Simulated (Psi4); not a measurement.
# CH2BCl2F (SMILES FB(Cl)CCl): PBE0/6-31G(d) (spherical functions)

What is the energy change on altering one bond length of CH2BCl2F at PBE0/6-31G* (spherical functions)? 

Program for the calculation: Psi4 1.11.

**1. The molecule**

CH2BCl2F: 7 atoms, total charge 0, spin state singlet. As SMILES, `FB(Cl)CCl`. The coordinates come from a PBE0-D4/def2-TZVP relaxation. This is one conformer, not always the lowest.

Bond lengths: F1–B2 1.315 Å, B2–Cl3 1.747 Å, B2–C4 1.569 Å, C4–Cl5 1.795 Å, C4–H6 1.089 Å, C4–H7 1.087 Å. Angles: F1–B2–Cl3 118.1°, F1–B2–C4 120.1°, Cl3–B2–C4 121.8°, B2–C4–Cl5 103.6°, B2–C4–H6 113.2°, B2–C4–H7 114.4°, Cl5–C4–H6 107.3°, Cl5–C4–H7 107.4°, H6–C4–H7 110.3°.

**2. Energy and gradient at PBE0/6-31G(d) (spherical functions)**

The input, job.inp:

```
memory 2200 mb

molecule geom {
  0 1
  F      2.73896905    -1.45168761     1.92506400
  B      0.67066380    -1.41143644     0.54820955
  Cl    -0.46959694    -4.27777303    -0.63022366
  C     -0.67406531     1.16426027    -0.04006219
  Cl     0.91595025     2.27485231    -2.82211699
  H     -0.39608660     2.57815335     1.43033370
  H     -2.67018301     0.99512978    -0.49756489
  units bohr
  symmetry c1
  no_reorient
  no_com
}

set {
  puream true
  e_convergence 1e-09
  d_convergence 1e-08
  scf_type pk
  dft_radial_points 99
  dft_spherical_points 590
}

E, wfn = gradient('pbe0/6-31G*', return_wfn=True)
```

The run is started by

```sh
psi4 -n 1 job.inp job.out
```

job.out, shortened:

```text
[...]
  Running in c1 symmetry.
[...]
  Nuclear repulsion =  251.699498220549827
[...]
  Multiplicity = 1
[...]
  Nalpha       = 28
  Nbeta        = 28
[...]
    Number of basis functions: 82
[...]
   @RKS iter   1: -1083.88567655073302   -2.12245e-01   5.61340e-03 ADIIS/DIIS
[...]
   @RKS iter  11: -1083.98505369697091   -5.91172e-12   7.88515e-09 DIIS
[...]
    Orbital Energies [Eh]
    ---------------------
    Doubly Occupied:
       1A   -101.710401     2A   -101.708742     3A    -24.813338
       4A    -10.289167     5A     -9.543212     6A     -9.538835
       7A     -7.275712     8A     -7.274496     9A     -7.270814
      10A     -7.268988    11A     -7.264339    12A     -7.263925
      13A     -6.899556    14A     -1.271145    15A     -0.898909
      16A     -0.874883    17A     -0.713955    18A     -0.590524
      19A     -0.520125    20A     -0.508797    21A     -0.496557
      22A     -0.466064    23A     -0.445884    24A     -0.400944
      25A     -0.368120    26A     -0.351727    27A     -0.324847
      28A     -0.315552
[...]
  @RKS Final Energy: -1083.98505369697091
   => Energetics <=
    Nuclear Repulsion Energy =            251.6994982205498275
    One-Electron Energy =               -1996.8883387140090235
    Two-Electron Energy =                 719.2703970370633897
    DFT Exchange-Correlation Energy =     -58.0666102405753364
    Empirical Dispersion Energy =           0.0000000000000000
    VV10 Nonlocal Energy =                  0.0000000000000000
    Total Energy =                      -1083.9850536969711357
[...]
 Multipole Moments:
 ------------------------------------------------------------------------------------
     Multipole            Electronic (a.u.)      Nuclear  (a.u.)        Total (a.u.)
 ------------------------------------------------------------------------------------
 L = 1.  Multiply by 2.5417464519 to convert [e a0] to [Debye]
 Dipole X            :        -28.9689238           28.4813852           -0.4875386
 Dipole Y            :         43.8772058          -43.6131782            0.2640276
 Dipole Z            :         38.4396355          -37.9307716            0.5088639
 Magnitude           :                                                    0.7525603
[...]
  -Total Gradient:
     Atom            X                  Y                   Z
    ------   -----------------  -----------------  -----------------
       1       -0.002424963024     0.000141380588    -0.001549126082
       2        0.000409051422     0.000933071438    -0.000912470979
       3        0.000815975473     0.001881583388     0.000787605895
       4        0.000356775827     0.000342064503    -0.000122157107
       5       -0.001730316066    -0.002016891488     0.003574569574
       6        0.000242372618    -0.001085176827    -0.001661921301
       7        0.002346441462    -0.000177591398    -0.000107280705
[...]
```

Run time: 37 s. Hardware: 1 thread of Intel Xeon Platinum 8259CL at 2.50GHz (Skylake/Cascade Lake), shared host; peak memory 1 GiB.

**3. The distorted shape, same level**

The input, job.in:

```
memory 2200 MB

molecule mol {
  0 1
  F      3.33781947    -1.40094657     2.06231859
  B      1.26951423    -1.36069541     0.68546414
  Cl     0.12925349    -4.22703199    -0.49296907
  C     -0.07521488     1.21500130     0.09719239
  Cl     1.51480068     2.32559334    -2.68486241
  H      0.20276383     2.62889439     1.56758829
  H     -2.67018301     0.99512978    -0.49756489
  units bohr
  symmetry c1
}

set {
  basis 6-31G*
  puream true
  e_convergence 1e-09
  d_convergence 1e-08
  scf_type pk
  dft_radial_points 99
  dft_spherical_points 590
}

E, wfn = gradient("pbe0", return_wfn=True)
oeprop(wfn, "DIPOLE", "WIBERG_LOWDIN_INDICES", "MULLIKEN_CHARGES", title="PBE0")
print_variables()
```

The run is started by

```sh
psi4 job.in job.out -n 1
```

job.out, shortened:

```text
[...]
  Running in c1 symmetry.
[...]
  Nuclear repulsion =  250.303041124229225
[...]
  Multiplicity = 1
[...]
  Nalpha       = 28
  Nbeta        = 28
[...]
    Number of basis functions: 82
[...]
   @RKS iter   1: -1083.84904670065771   -2.90976e-01   5.41590e-03 ADIIS/DIIS
[...]
   @RKS iter  11: -1083.94729403821634   -1.00044e-11   9.33620e-09 DIIS
[...]
  @RKS Final Energy: -1083.94729403821634
   => Energetics <=
    Nuclear Repulsion Energy =            250.3030411242292246
    One-Electron Energy =               -1994.0980016289190644
    Two-Electron Energy =                 717.8422938342315547
    DFT Exchange-Correlation Energy =     -57.9946273677579143
    Empirical Dispersion Energy =           0.0000000000000000
    VV10 Nonlocal Energy =                  0.0000000000000000
    Total Energy =                      -1083.9472940382161141
[...]
  -Total Gradient:
     Atom            X                  Y                   Z
    ------   -----------------  -----------------  -----------------
       1       -0.002052477109    -0.001182753634    -0.001744671951
       2        0.005479561042     0.003860577315     0.001459049030
       3        0.000092068089     0.001796072338     0.000596525517
       4        0.078786868875     0.005610054272     0.023164189358
       5        0.001242522820    -0.000680596768     0.000069383296
       6        0.005364982901    -0.001910966665    -0.000279518825
       7       -0.088908191906    -0.007481470997    -0.023248449328
[...]
 Multipole Moments:
 ------------------------------------------------------------------------------------
     Multipole            Electronic (a.u.)      Nuclear  (a.u.)        Total (a.u.)
 ------------------------------------------------------------------------------------
 L = 1.  Multiply by 2.5417464519 to convert [e a0] to [Debye]
 Dipole X            :          2.7742802           -3.1960254           -0.4217452
 Dipole Y            :         -3.0518605            3.3318541            0.2799936
 Dipole Z            :          0.3268387            0.1600446            0.4868833
 Magnitude           :                                                    0.7023680
[...]
```

It took 40 s on 1 thread of Intel Xeon Platinum 8259CL at 2.50GHz (Skylake/Cascade Lake), shared host; peak memory 1 GiB.

**4. Results**

At PBE0/6-31G* (spherical functions):

| quantity | value |
| --- | --- |
| first shape: total energy | -1083.98505 Eh |
| first shape: dipole moment | 1.91 D |
| first shape: HOMO energy | -8.59 eV |
| first shape: LUMO energy | -1.15 eV |
| first shape: HOMO–LUMO gap | 7.44 eV |
| first shape: largest force on an atom | 0.229 eV/Å |
| distorted shape: total energy | -1083.94729 Eh |
| distorted shape: dipole moment | 1.79 D |
| distorted shape: HOMO energy | -8.58 eV |
| distorted shape: LUMO energy | -1.17 eV |
| distorted shape: HOMO–LUMO gap | 7.41 eV |
| distorted shape: largest force on an atom | 4.741 eV/Å |
| energy change with the C4–H7 bond stretched from 1.087 to 1.414 Å | 1.027 eV |

**Reading.** With the C4–H7 bond stretched from 1.087 to 1.414 Å the energy rises by 1.03 eV (99 kJ/mol). The first shape isn't relaxed at this level, so the change isn't measured from a minimum. Mulliken charges (distorted shape) run from -0.57 on C4 to +0.51 on B2; they depend strongly on the basis.
